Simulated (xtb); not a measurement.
# C2H6BNS (SMILES [H]/N=C\SCB) at GFN2-xTB, part 2 of 2

xtb 6.7.1. Earlier steps stand in the parts before.

**4. Results**

This closing draws on all 2 parts.

At GFN2-xTB:

| quantity | value |
| --- | --- |
| singlet: total energy | -14.69894 Eh |
| singlet: dipole moment | 1.52 D |
| singlet: HOMO energy | -10.93 eV |
| singlet: LUMO energy | -7.31 eV |
| singlet: HOMO–LUMO gap | 3.62 eV |
| singlet: dispersion energy | -19.28 kJ/mol |
| singlet: largest force on an atom | 0.032 eV/Å |
| singlet: mean polarisability (D4 model) | 66.7 bohr³ |
| triplet: total energy | -14.54641 Eh |
| triplet: dipole moment | 1.89 D |
| triplet: HOMO energy (partly filled) | -6.42 eV |
| triplet: LUMO energy | -5.71 eV |
| triplet: dispersion energy | -19.19 kJ/mol |
| triplet: mean polarisability (D4 model) | 66.6 bohr³ |
| vertical energy of the triplet above the singlet | 4.150 eV |

In words: The method runs without spin polarisation, so open shells lack the exchange term that lowers high spin: such gaps come out too high and can have the wrong sign. At this shape the triplet lies 4.15 eV (400 kJ/mol) above the singlet.

Run times: of two timed runs behind this (inputs of 11 atoms), the shorter needed 0.03 s of wall time and the longer 0.04 s, on one thread of Arm Neoverse V1. Launch command of the longer: `xtb in.coord --dipole --vfukui --input detailed.inp --gfn 2 | tee in.out`. The hosts were shared, so the times are rough.
